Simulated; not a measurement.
# Ge3P2: a trial structure relaxed, part 3 of 3

Aim: relax a trial structure of Ge3P2 and see where it ends.

DFT PBE, scalar-relativistic, plane waves, PAW. Earlier steps stand in the parts before.

### 4 Full relaxation

The end of the coarse run is made exact in the group found at a tolerance of 0.06 Å and reduced to its primitive cell.

The input, input.yaml:

```yaml
crystal:
  lattice:
    - [3.8031484894, 0.0, 0.0]
    - [0.0, 3.8031484894, 0.0]
    - [0.0, 0.0, 7.2990808795]
  atoms:
    - { symbol: Ge, position: [0.0, 0.0, 0.0] }
    - { symbol: Ge, position: [0.5, 0.5, 0.5] }
    - { symbol: Ge, position: [0.0, 0.0, 0.5] }
    - { symbol: P, position: [0.5, 0.0, 0.7958740821] }
    - { symbol: P, position: [0.0, 0.5, 0.2041259179] }
basis:
  ecutwfc: 420
kpoints:
  mp_grid: { grid: [10, 10, 6] }
hamiltonian:
  xc: pbe
scf:
  occupations: { method: gaussian, width: 0.1 }
output:
  forces: true
  stress: true
  eigenvalues: true
relax:
  adjacent_minimum: "off"
  f_tol: 0.01
  max_steps: 80
  cell: { stress_tol: 0.05 }
```

Launch:

```
dft run input.yaml --threads 1 --pin off --max-ram 2048MiB --backend cpu --events-out ev --progress --plain --runs-dir out
```

The program printed:

```text
Warning: RAYON_NUM_THREADS=1 ignored (pool sized by the plan → 1); use --threads N
Engine: dft, x86_64-unknown-linux-gnu
Pseudopotentials: kind: paw
Pseudopotential: Ge, paw, valence charge 14, recommended cutoff 420 eV (normal), Ge.paw
Pseudopotential: P, paw, valence charge 5, recommended cutoff 420 eV (normal), P.paw
Functional definition: PBE
  parameter kappa = 0.804
  parameter beta = 0.06672455060314922
  exchange = pbe_x(kappa = kappa, mu = beta*pi^2/3)
  correlation = pbe_c(beta = beta)
Crystal: 5 atoms, lattice volume = 105.573 Å³
Basis set: ecut = 420 eV, 2073 PW (Γ), exchange–correlation on 54×54×100 points (8 copies of the dense FFT grid, shifted against one another)
Bands: 32, of which v1, the nominal top of the filled ones, is band 26 counted from 1 (25 counted from 0)
Symmetry: 8 space group operations
Space group: P-4m2 (ITA 115), of the structure as read, at distance tolerance 4.7e-5 Å
k-points: 84 of 600 (time reversal used)
Non-local potential: Ge, projectors of the file, l = 0: 2, l = 1: 2, l = 2: 3, l = 3: 1
Non-local potential: P, projectors of the file, l = 0: 2, l = 1: 2, l = 2: 2
PAW form: soft (Blöchl's): semilocal exchange-correlation on the pseudo side does not see the compensation charge
PAW one-centre angular grid: Ge, 590 points (default); XC on 64 Gauss nodes
PAW one-centre angular grid: P, 110 points (default); XC on 64 Gauss nodes
Initial density: superposition of atomic densities (neutral atoms: chi_scale 0, normalization atom), corrected by the library's trained network
Initial wavefunctions: pseudopotential atomic-orbital guess
Functional: x = pbe(κ = 0.804, μ = 0.2195149727645171), c = pbe(β = 0.06672455060314922)
SCF iter   1: F=—  HF=-14394.534293 eV  |F-HF|=—  |Δ(HF+E_count)|=         —  Δρ=2.25e-3  dr2=1.63e-2  ethr=1.77e-3  ⟨swp⟩=6.3  Hψ=11732  notcnv=0  defer=1
preconditioner: auto → LDOS  [metal: Δε(μ)=0.063 eV  Ē_g=19.202 eV  σ=0.100 eV  W_gap=0.34  n_scr=28 (ndim 8)  ℏωp=26.1 eV  f_vac=0.019  D(μ)=2.08/eV (n_scr^D=16)  β→1.0]
SCF iter   2: F=—  HF=-14394.531226 eV  |F-HF|=—  |Δ(HF+E_count)|=   3.07e-3  Δρ=9.61e-4  dr2=1.88e-3  ethr=3.13e-5  ⟨swp⟩=3.1  Hψ=5667  notcnv=0  defer=1
SCF iter   3: F=—  HF=-14394.530809 eV  |F-HF|=—  |Δ(HF+E_count)|=   4.18e-4  Δρ=3.89e-4  dr2=2.88e-4  ethr=3.62e-6  ⟨swp⟩=2.0  Hψ=4802  notcnv=0  defer=1
SCF iter   4: F=—  HF=-14394.530692 eV  |F-HF|=—  |Δ(HF+E_count)|=   1.16e-4  Δρ=9.07e-5  dr2=2.44e-5  ethr=5.55e-7  ⟨swp⟩=2.0  Hψ=4799  notcnv=0  defer=1
SCF iter   5: F=—  HF=-14394.530752 eV  |F-HF|=—  |Δ(HF+E_count)|=   5.98e-5  Δρ=2.94e-5  dr2=5.82e-7  ethr=4.70e-8  ⟨swp⟩=2.4  Hψ=4180  notcnv=0  defer=1
SCF iter   6: F=-14394.530752 eV  HF=-14394.530752 eV  |F-HF|=2.20e-9  |Δ(HF+E_count)|=   3.83e-7  Δρ=5.59e-6  dr2=2.38e-8  ethr=1.92e-10  ⟨swp⟩=9.7  Hψ=13125  notcnv=0
SCF 1 converged in 6 iterations: F = -14394.530752 eV  dr2 = 2.38e-8
relax step   1: F+E_penalty+E_count = -14394.53075188 eV  Δ(F+E_penalty+E_count) = +0.000e0 eV  max|allowed force component| = 5.209e-2 eV/Å  Δτ_max = 0.0000 Å  P = -0.169 GPa  Ω = 105.573 Å³  (6 SCF iters, dr2 threshold 1.00e-7 eV, accepted)
Crystal: 5 atoms, lattice volume = 105.520 Å³
Basis set: ecut = 420 eV, 2057 PW (Γ), exchange–correlation on 54×54×100 points (8 copies of the dense FFT grid, shifted against one another)
Initial density: handed on by an earlier stage of this run
Initial wavefunctions: those handed on with the density
iter 1 solved again at ethr=5.55e-6 eV; its pass at ethr=3.10e-3 eV (dr2=2.88e-3 eV) is discarded
SCF iter   1: F=—  HF=-14394.552385 eV  |F-HF|=—  |Δ(HF+E_count)|=         —  Δρ=1.64e-3  dr2=2.92e-3  ethr=5.55e-6  ⟨swp⟩=2.2  Hψ=16799  notcnv=0
preconditioner: auto → LDOS  [metal: Δε(μ)=0.030 eV  Ē_g=19.216 eV  σ=0.100 eV  W_gap=0.17  n_scr=28 (ndim 8)  ℏωp=26.1 eV  f_vac=0.016  D(μ)=2.01/eV (n_scr^D=8)  β→1.0]
SCF iter   2: F=—  HF=-14394.552080 eV  |F-HF|=—  |Δ(HF+E_count)|=   3.05e-4  Δρ=4.46e-4  dr2=3.98e-4  ethr=5.55e-6  ⟨swp⟩=2.0  Hψ=3614  notcnv=0
SCF iter   3: F=—  HF=-14394.552068 eV  |F-HF|=—  |Δ(HF+E_count)|=   1.18e-5  Δρ=1.85e-4  dr2=7.74e-5  ethr=7.65e-7  ⟨swp⟩=2.0  Hψ=4956  notcnv=0
SCF iter   4: F=—  HF=-14394.552041 eV  |F-HF|=—  |Δ(HF+E_count)|=   2.74e-5  Δρ=3.83e-5  dr2=3.04e-6  ethr=1.49e-7  ⟨swp⟩=2.0  Hψ=4901  notcnv=0
SCF iter   5: F=-14394.552040 eV  HF=-14394.552040 eV  |F-HF|=2.56e-7  |Δ(HF+E_count)|=   3.53e-7  Δρ=1.42e-5  dr2=1.50e-7  ethr=9.62e-10  ⟨swp⟩=7.9  Hψ=11796  notcnv=0
SCF 2 converged in 5 iterations: F = -14394.552040 eV  dr2 = 1.50e-7
relax step   2: F+E_penalty+E_count = -14394.55204021 eV  Δ(F+E_penalty+E_count) = -2.129e-2 eV  max|allowed force component| = 7.581e-2 eV/Å  Δτ_max = 0.0080 Å  P = -0.436 GPa  Ω = 105.520 Å³  energy of the carried Pulay correction = +8.418e-6 eV  (5 SCF iters, dr2 threshold 5.00e-7 eV, accepted)
Crystal: 5 atoms, lattice volume = 104.701 Å³
Basis set: ecut = 420 eV, 2041 PW (Γ), exchange–correlation on 54×54×100 points (8 copies of the dense FFT grid, shifted against one another)
iter 1 solved again at ethr=8.37e-7 eV; its pass at ethr=3.10e-3 eV (dr2=4.35e-4 eV) is discarded
SCF iter   1: F=—  HF=-14394.554170 eV  |F-HF|=—  |Δ(HF+E_count)|=         —  Δρ=6.45e-4  dr2=4.84e-4  ethr=8.37e-7  ⟨swp⟩=3.0  Hψ=13912  notcnv=0
preconditioner: auto → LDOS  [metal: Δε(μ)=0.025 eV  Ē_g=19.249 eV  σ=0.100 eV  W_gap=0.14  n_scr=28 (ndim 8)  ℏωp=26.2 eV  f_vac=0.014  D(μ)=2.01/eV (n_scr^D=8)  β→1.0]
SCF iter   2: F=—  HF=-14394.554148 eV  |F-HF|=—  |Δ(HF+E_count)|=   2.19e-5  Δρ=1.79e-4  dr2=4.70e-5  ethr=8.37e-7  ⟨swp⟩=2.0  Hψ=3651  notcnv=0
SCF iter   3: F=—  HF=-14394.554142 eV  |F-HF|=—  |Δ(HF+E_count)|=   5.94e-6  Δρ=8.11e-5  dr2=1.00e-5  ethr=9.03e-8  ⟨swp⟩=2.1  Hψ=5016  notcnv=0
SCF iter   4: F=-14394.554137 eV  HF=-14394.554137 eV  |F-HF|=9.80e-8  |Δ(HF+E_count)|=   5.37e-6  Δρ=1.42e-5  dr2=3.47e-7  ethr=9.62e-10  ⟨swp⟩=6.0  Hψ=13498  notcnv=0
SCF 3 converged in 4 iterations: F = -14394.554137 eV  dr2 = 3.47e-7
relax step   3: F+E_penalty+E_count = -14394.55413686 eV  Δ(F+E_penalty+E_count) = -2.097e-3 eV  max|allowed force component| = 4.120e-2 eV/Å  Δτ_max = 0.0057 Å  P = +0.007 GPa  Ω = 104.701 Å³  energy of the carried Pulay correction = +1.378e-4 eV  (4 SCF iters, dr2 threshold 5.00e-7 eV, accepted)
Crystal: 5 atoms, lattice volume = 104.880 Å³
iter 1 solved again at ethr=1.95e-7 eV; its pass at ethr=3.10e-3 eV (dr2=1.02e-4 eV) is discarded
SCF iter   1: F=—  HF=-14394.554215 eV  |F-HF|=—  |Δ(HF+E_count)|=         —  Δρ=3.12e-4  dr2=1.07e-4  ethr=1.95e-7  ⟨swp⟩=3.0  Hψ=13772  notcnv=0
preconditioner: auto → LDOS  [metal: Δε(μ)=0.008 eV  Ē_g=19.249 eV  σ=0.100 eV  W_gap=0.05  n_scr=28 (ndim 8)  ℏωp=26.1 eV  f_vac=0.016  D(μ)=2.04/eV (n_scr^D=8)  β→1.0]
SCF iter   2: F=—  HF=-14394.554205 eV  |F-HF|=—  |Δ(HF+E_count)|=   9.95e-6  Δρ=6.50e-5  dr2=7.12e-6  ethr=1.95e-7  ⟨swp⟩=2.0  Hψ=3613  notcnv=0
SCF iter   3: F=—  HF=-14394.554247 eV  |F-HF|=—  |Δ(HF+E_count)|=   4.21e-5  Δρ=2.53e-5  dr2=1.25e-6  ethr=1.37e-8  ⟨swp⟩=2.1  Hψ=4841  notcnv=0
SCF iter   4: F=-14394.554247 eV  HF=-14394.554247 eV  |F-HF|=3.90e-8  |Δ(HF+E_count)|=   4.24e-7  Δρ=5.71e-6  dr2=5.24e-8  ethr=2.04e-10  ⟨swp⟩=5.8  Hψ=13352  notcnv=0
SCF 4 converged in 4 iterations: F = -14394.554247 eV  dr2 = 5.24e-8
relax step   4: F+E_penalty+E_count = -14394.55424704 eV  Δ(F+E_penalty+E_count) = -1.102e-4 eV  max|allowed force component| = 2.720e-2 eV/Å  Δτ_max = 0.0081 Å  P = -0.057 GPa  Ω = 104.880 Å³  energy of the carried Pulay correction = +1.094e-4 eV  (4 SCF iters, dr2 threshold 1.06e-7 eV, accepted)
Crystal: 5 atoms, lattice volume = 104.760 Å³
iter 1 solved again at ethr=3.73e-8 eV; its pass at ethr=3.10e-3 eV (dr2=1.94e-5 eV) is discarded
SCF iter   1: F=—  HF=-14394.554353 eV  |F-HF|=—  |Δ(HF+E_count)|=         —  Δρ=1.42e-4  dr2=2.17e-5  ethr=3.73e-8  ⟨swp⟩=3.2  Hψ=13707  notcnv=0
preconditioner: auto → LDOS  [metal: Δε(μ)=0.016 eV  Ē_g=19.250 eV  σ=0.100 eV  W_gap=0.09  n_scr=28 (ndim 8)  ℏωp=26.2 eV  f_vac=0.015  D(μ)=2.03/eV (n_scr^D=8)  β→1.0]
SCF iter   2: F=—  HF=-14394.554395 eV  |F-HF|=—  |Δ(HF+E_count)|=   4.14e-5  Δρ=4.10e-5  dr2=3.29e-6  ethr=3.73e-8  ⟨swp⟩=2.0  Hψ=3619  notcnv=0
SCF iter   3: F=—  HF=-14394.554394 eV  |F-HF|=—  |Δ(HF+E_count)|=   5.47e-7  Δρ=1.48e-5  dr2=4.19e-7  ethr=6.32e-9  ⟨swp⟩=2.0  Hψ=4479  notcnv=0
SCF iter   4: F=-14394.554394 eV  HF=-14394.554394 eV  |F-HF|=1.88e-8  |Δ(HF+E_count)|=   1.55e-7  Δρ=3.48e-6  dr2=2.51e-8  ethr=8.89e-11  ⟨swp⟩=5.2  Hψ=12557  notcnv=0
SCF 5 converged in 4 iterations: F = -14394.554394 eV  dr2 = 2.51e-8
relax step   5: F+E_penalty+E_count = -14394.55439394 eV  Δ(F+E_penalty+E_count) = -1.469e-4 eV  max|allowed force component| = 2.595e-5 eV/Å  Δτ_max = 0.0037 Å  P = +0.006 GPa  Ω = 104.760 Å³  energy of the carried Pulay correction = +1.286e-4 eV  (4 SCF iters, dr2 threshold 4.63e-8 eV, accepted)
Initial wavefunctions: pseudopotential atomic-orbital guess (no wavefunctions were taken with the density)
iter 1 solved again at ethr=1.27e-7 eV; its pass at ethr=3.10e-3 eV (dr2=6.59e-5 eV) is discarded
SCF iter   1: F=—  HF=-14394.549359 eV  |F-HF|=—  |Δ(HF+E_count)|=         —  Δρ=5.95e-4  dr2=8.75e-6  ethr=1.27e-7  ⟨swp⟩=4.0  Hψ=18266  notcnv=0
preconditioner: auto → LDOS  [metal: Δε(μ)=0.015 eV  Ē_g=19.251 eV  σ=0.100 eV  W_gap=0.09  n_scr=28 (ndim 8)  ℏωp=26.2 eV  f_vac=0.015  D(μ)=2.03/eV (n_scr^D=8)  β→1.0]
SCF iter   2: F=—  HF=-14394.554362 eV  |F-HF|=—  |Δ(HF+E_count)|=   5.00e-3  Δρ=1.86e-5  dr2=1.04e-6  ethr=1.68e-8  ⟨swp⟩=2.1  Hψ=3651  notcnv=0
SCF iter   3: F=—  HF=-14394.554361 eV  |F-HF|=—  |Δ(HF+E_count)|=   1.47e-6  Δρ=8.75e-6  dr2=1.02e-7  ethr=2.00e-9  ⟨swp⟩=2.6  Hψ=5023  notcnv=0
SCF iter   4: F=—  HF=-14394.554361 eV  |F-HF|=—  |Δ(HF+E_count)|=   1.02e-7  Δρ=3.69e-6  dr2=2.27e-8  ethr=1.96e-10  ⟨swp⟩=2.6  Hψ=4989  notcnv=0
SCF iter   5: F=—  HF=-14394.554361 eV  |F-HF|=—  |Δ(HF+E_count)|=   6.65e-9  Δρ=1.50e-6  dr2=6.16e-9  ethr=4.36e-11  ⟨swp⟩=2.0  Hψ=4891  notcnv=0
SCF iter   6: F=—  HF=-14394.554361 eV  |F-HF|=—  |Δ(HF+E_count)|=  4.37e-11  Δρ=4.01e-7  dr2=2.95e-10  ethr=1.18e-11  ⟨swp⟩=2.0  Hψ=3323  notcnv=0
SCF iter   7: F=-14394.554361 eV  HF=-14394.554361 eV  |F-HF|=0.00e0  |Δ(HF+E_count)|=  1.82e-11  Δρ=7.28e-8  dr2=1.33e-11  ethr=1.00e-12  ⟨swp⟩=6.6  Hψ=11119  notcnv=0
SCF 6 converged in 7 iterations: F = -14394.554361 eV  dr2 = 1.33e-11
relax step   6: F+E_penalty+E_count = -14394.55436075 eV  Δ(F+E_penalty+E_count) = +3.318e-5 eV  max|allowed force component| = 5.724e-5 eV/Å  Δτ_max = 0.0000 Å  P = +0.008 GPa  Ω = 104.760 Å³  stress off target by 2.64e-2 GPa  SCF on the basis re-selected at this cell (its energy is not comparable with the rows above)  (7 SCF iters)
basis re-selected at this cell: Δ(F+E_penalty+E_count) = +3.318e-5 eV, ΔP = +0.002 GPa vs the last step (what re-selecting the basis moved, of the pressure what is left beyond the Pulay correction that the steps carried, after the strain that the cell walked since its last selection, with what the two solves' SCF thresholds leave and, on support functions, any second-order correction that the steps lacked; it is no measure of the basis error at this ecutwfc). This SCF's stress stands 2.64e-2 GPa from its target on what of the cell is left free (relax.cell.stress_tol is 5.00e-2 GPa) and its largest allowed force component is 5.72e-5 eV/Å (relax.f_tol is 1.00e-2 eV/Å): within both
SCF converged after 7 iterations
Free energy (F): -14394.554361 eV
Harris-Foulkes:  -14394.554361 eV  (|F-HF|=0.00e0)
Internal energy: -14394.544214 eV  (E = F + TS)
E sigma→0 (E₀):  -14394.549287 eV
Entropy (-TS):   -0.010147 eV (-2.029 meV/atom)
Fermi energy:    8.077601 eV
--- Per-component energies (eV) ---
  E_band       = -446.019921
  E_kinetic    = 467.902517
  E_local      = -8070.315424  (includes V_loc(G=0)·N_el)
  E_nonlocal   = 1316.794854
  E_hartree    = 3546.070593
  E_xc         = -347.408055
  E_vxc        = -312.139782  (∫ρ·V_xc dr)
  E_paw        = -7191.044333  (= ΣΔE_a)
  E_vpaw       = -940.404249  (= ΣTr[D̂ρ^β])
  E_aug_tail   = 0.000826  (compensation charges beyond the density's cutoff)
  E_ewald      = -4116.545192
  E_smearing   = -0.010147  (= −TS)
  E_closure    = -0.000000  (closes the sum)
  Σ components = -14394.554361   (vs F -14394.554361, Δ=0.00e0)
--- Forces (eV/Å), atoms counted from 1 ---
  atom   1  Ge     0.00000000    -0.00000000     0.00000000
  atom   2  Ge    -0.00000000     0.00000000     0.00000000
  atom   3  Ge     0.00000000    -0.00000000     0.00000000
  atom   4  P      0.00000000     0.00000000     0.00005724
  atom   5  P      0.00000000    -0.00000000    -0.00005724
  max |Σ_I F_I| component: 5.55e-17 eV/Å
--- Stress (GPa, compression-positive) ---
       -0.001420      -0.000000       0.000000
       -0.000000      -0.001420       0.000000
       -0.000000       0.000000       0.026416
  P = ⅓ Tr σ = 0.0079 GPa (0.079 kbar)
--- Band table (eV; the first three rows and the last of 84) ---
  k-point 0: bands = ["-16.8956", "-16.8422", "-16.8027", "-16.7916", "-16.7916", "-16.7150", "-16.7150", "-16.7117", "-16.7032", "-16.6736", "-16.6577", "-16.6526", "-16.6526", "-16.5801", "-16.4977", "-5.2983", "-3.2249", "-2.7147", "3.6725", "4.3623", "5.0517", "5.0517", "5.1096", "6.8143", "6.8143", "8.0395", "8.0395", "8.8918", "9.9739", "10.4493", "11.5828", "13.3399"]
  k-point 1: bands = ["-16.8956", "-16.8421", "-16.8027", "-16.7916", "-16.7916", "-16.7150", "-16.7150", "-16.7117", "-16.7032", "-16.6736", "-16.6577", "-16.6526", "-16.6526", "-16.5801", "-16.4977", "-5.2329", "-3.6986", "-2.1588", "2.7695", "5.0217", "5.1069", "5.1069", "5.4106", "6.5611", "6.5611", "8.3442", "8.3442", "8.8641", "9.7805", "10.3425", "11.7457", "13.2043"]
  k-point 2: bands = ["-16.8956", "-16.8420", "-16.8027", "-16.7915", "-16.7915", "-16.7151", "-16.7151", "-16.7117", "-16.7032", "-16.6736", "-16.6578", "-16.6526", "-16.6526", "-16.5801", "-16.4977", "-5.0385", "-4.2522", "-1.4164", "1.7560", "5.0693", "5.2571", "5.2571", "6.1520", "6.1520", "6.5771", "8.5262", "8.8566", "8.8566", "9.6604", "10.1183", "11.6893", "12.5621"]
  k-point 83: bands = ["-16.8514", "-16.8392", "-16.8028", "-16.8028", "-16.7309", "-16.7217", "-16.7217", "-16.6970", "-16.6887", "-16.6804", "-16.6484", "-16.6484", "-16.6156", "-16.6141", "-16.6007", "-1.8447", "-1.8447", "-0.8568", "-0.0050", "0.2620", "2.5640", "2.5640", "4.4120", "4.6683", "6.6267", "6.6267", "6.6505", "7.4374", "9.8587", "10.1899", "10.1899", "14.0813"]
--- Relaxed structure (5 steps of the walk, 5 accepted, 1 SCFs on fresh bases) ---
  F+E_penalty+E_count = -14394.55436075 eV   max|allowed force component| = 5.724e-5 eV/Å   (the final SCF, on the basis selected at the relaxed cell)
  cell:  # Å, volume = 104.7596 Å³
    - [3.7440103253288566, -3.0995276628078794e-34, -6.19905532561576e-33]
    - [-3.0995276628078794e-34, 3.7440103253288566, 0.0]
    - [-1.1897354606131365e-32, 0.0, 7.473423495544452]
  atoms:
    - { symbol: Ge, position: [-6.076849062575766e-34, 1.3260387520286841e-133, 0.0] }
    - { symbol: Ge, position: [0.5, 0.5, 0.5] }
    - { symbol: Ge, position: [-4.0512327083838465e-34, 0.0, 0.5] }
    - { symbol: P, position: [0.5, 2.1002341661483042e-67, 0.7983546734302537] }
    - { symbol: P, position: [8.102465416767688e-34, 0.5, 0.2016453265697464] }
```

Wall time 2.4 min (1 thread of Intel Xeon Platinum 8488C (Sapphire Rapids), shared host); peak memory 0.55 GiB.

Relaxation path:

```csv
step,E - E(step 1) (eV/cell),largest force component (eV/Å),pressure (GPa),volume (Å³)
1,0.0000,0.0521,-0.17,105.57
2,-0.0213,0.0758,-0.44,105.52
3,-0.0234,0.0412,0.01,104.70
4,-0.0235,0.0272,-0.06,104.88
5,-0.0236,0.0000,0.01,104.76
6,-0.0236,0.0001,0.01,104.76
```

Step 1 is the start. Step 6 repeats the geometry before it on a plane-wave basis chosen anew for that cell, so its energy need not be comparable with the rows above.

|  | before | after | change |
| --- | --- | --- | --- |
| a (Å) | 3.803 | 3.744 | -1.6 % |
| b (Å) | 3.803 | 3.744 | -1.6 % |
| c (Å) | 7.299 | 7.473 | +2.4 % |
| volume (Å³/atom) | 21.11 | 20.95 | -0.8 % |
| shortest distance (Å) | 2.416 | 2.403 | -0.5 % |
| space group (0.01 Å) | P-4m2 | P-4m2 | same |

Forces and stress were held to the start's 8 operations: a distortion of lower symmetry was not tested.

### 5 Variant: n_extra_bands 2

The input, input.yaml:

```yaml
crystal:
  lattice:
    - [3.7440103253, 0.0, 0.0]
    - [0.0, 3.7440103253, 0.0]
    - [0.0, 0.0, 7.4734234955]
  atoms:
    - { symbol: Ge, position: [0.0, 0.0, 0.0] }
    - { symbol: Ge, position: [0.5, 0.5, 0.5] }
    - { symbol: Ge, position: [0.0, 0.0, 0.5] }
    - { symbol: P, position: [0.5, 0.0, 0.7983546734] }
    - { symbol: P, position: [0.0, 0.5, 0.2016453266] }
basis:
  ecutwfc: 420
kpoints:
  mp_grid: { grid: [10, 10, 6] }
hamiltonian:
  xc: pbe
scf:
  occupations: { method: gaussian, width: 0.1 }
  n_extra_bands: 2
output:
  forces: true
  eigenvalues: true
  stress: true
```

Launch:

```
dft run input.yaml --threads 1 --pin off --max-ram 2048MiB --backend cpu --events-out ev --progress --plain --runs-dir out
```

The program printed (excerpt; [...] marks lines left out):

```text
Warning: RAYON_NUM_THREADS=1 ignored (pool sized by the plan → 1); use --threads N
scf.n_extra_bands = 2 over 26 filled bands (N_el = 52.0): the run solves 28 bands
[...]
Pseudopotentials: kind: paw
Pseudopotential: Ge, paw, valence charge 14, recommended cutoff 420 eV (normal), Ge.paw
Pseudopotential: P, paw, valence charge 5, recommended cutoff 420 eV (normal), P.paw
Functional definition: PBE
[...]
Crystal: 5 atoms, lattice volume = 104.760 Å³
[...]
  atom   2  Ge     0.00000000     0.00000000     0.00000000
  atom   3  Ge     0.00000000     0.00000000     0.00000000
  atom   4  P     -0.00000000     0.00000000     0.00006031
  atom   5  P      0.00000000     0.00000000    -0.00006031
[...]
--- Stress (GPa, compression-positive) ---
       -0.001373       0.000000       0.000000
        0.000000      -0.001373       0.000000
        0.000000       0.000000       0.026398
  P = ⅓ Tr σ = 0.0079 GPa (0.079 kbar)
--- Band table (eV; the first three rows and the last of 84) ---
[...]
```

Wall time 18 s (1 thread of Intel Xeon Platinum 8488C (Sapphire Rapids), shared host); peak memory 0.51 GiB.

```
    run     ending  energy change  pressure (GPa)  gap (eV)  force (eV/Å)  cycles     time
 step 4  converged              0             0.0      0.00          0.00       -  2.4 min
variant  converged   0.0 meV/atom             0.0      0.00          0.00       6     18 s
```

The changed band count doesn't alter the result here (within 0.5 meV/atom).

### 6 Results

What follows sums up all 3 parts. Changes of volume or cell count from the first structure of part 1.

```
                              quantity                                                                      value
symmetry at the end (tolerance 0.05 Å)                                                space group P-4m2 (No. 115)
                     conventional cell  a = 3.744 Å, b = 3.744 Å, c = 7.473 Å, α = 90.00°, β = 90.00°, γ = 90.00°
                                volume                                                              20.95 Å³/atom
     energy over the elements, black P                                                              +0.35 eV/atom
                       gap on the mesh                                                               none (metal)
```

**Reading.** The space group P-4m2 (No. 115) is kept, and the volume per atom grows by 30.6 % from the first guess. The formation energy is positive, so the separate elements lie lower. No finished test with a distortion of lower symmetry is shown, so the end may be a saddle point.
